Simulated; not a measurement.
BH4ISi, SMILES [SiH3]BI: the interaction energy of a dimer with the counterpoise correction, run with the DFT code, driven from Python.

`bh4isi_dimer.py`:
```python
import dft

FIRST = [
    ("Si", (-0.6609, 0.4441, -0.1967)),
    ("B", (0.7835, -0.5044, 0.5254)),
    ("I", (2.0073, -1.7334, -0.8086)),
    ("H", (-1.5825, -0.4378, -0.8332)),
    ("H", (-0.2159, 1.4266, -1.2401)),
    ("H", (-1.3833, 1.2447, 0.8674)),
    ("H", (1.0516, -0.4399, 1.6856)),
]
SECOND = [
    ("Si", (4.4912, -4.8551, 0.1189)),
    ("B", (5.0784, -6.0264, 1.457)),
    ("I", (3.7911, -6.3711, 3.1924)),
    ("H", (4.2379, -3.5577, 0.6525)),
    ("H", (3.2085, -5.321, -0.5052)),
    ("H", (5.502, -4.7487, -1.0046)),
    ("H", (6.1255, -6.5909, 1.3732)),
]

def energy(atoms, ghosts=()):
    molecule = dft.Crystal.molecule()
    for symbol, xyz in atoms:
        molecule = molecule.atom(symbol, xyz)
    calc = (
        molecule.calculation()
        .basis(gaussian="def2-SVP")
        .functional("pbe0")
    )
    deck = calc.input()
    if ghosts:
        deck = deck.set(dft.key.basis.gaussian.ghost_atoms, [{"symbol": s, "position_ang": list(xyz)} for s, xyz in ghosts])
    return dft.Session.from_dict(deck).plan().execute().report["free_energy_ev"]


def main() -> None:
    both = energy(FIRST + SECOND)
    alone = energy(FIRST) + energy(SECOND)
    ghosted = energy(FIRST, SECOND) + energy(SECOND, FIRST)
    print(f"dimer {both:.6f} eV")
    print(f"interaction, uncorrected   {23.060548 * (both - alone):8.3f} kcal/mol")
    print(f"interaction, counterpoise  {23.060548 * (both - ghosted):8.3f} kcal/mol")
    print(f"basis-set superposition    {23.060548 * (alone - ghosted):8.3f} kcal/mol")


if __name__ == "__main__":
    main()
```

How large is the interaction at this pose, and how much of it is basis-set superposition?

Uncorrected it is 0.571 kcal/mol, with the counterpoise correction 0.728 kcal/mol; the difference, 0.157 kcal/mol, is the superposition error. In this basis both values are repulsive.

What the script printed:

```console
$ python bh4isi_dimer.py
dimer -33424.560912 eV
interaction, uncorrected      0.571 kcal/mol
interaction, counterpoise     0.728 kcal/mol
basis-set superposition       0.157 kcal/mol
```

Caveats:
- Total energies depend on the basis set; only differences at equal settings carry meaning.
- The dimer is a generated trial pose of unrelaxed monomers, not a minimum, so the figure is no binding energy, and the basis set is small.
- def2 sets replace the cores of elements past krypton by effective core potentials.
- This level lacks the dispersion part of the attraction (electrostatics and induction are there), which can decide the sign where the interaction is weak.
- Wall time of the script: 24 s on 1 thread of Arm Neoverse V2, on a shared host, peak memory 0.5 GiB.
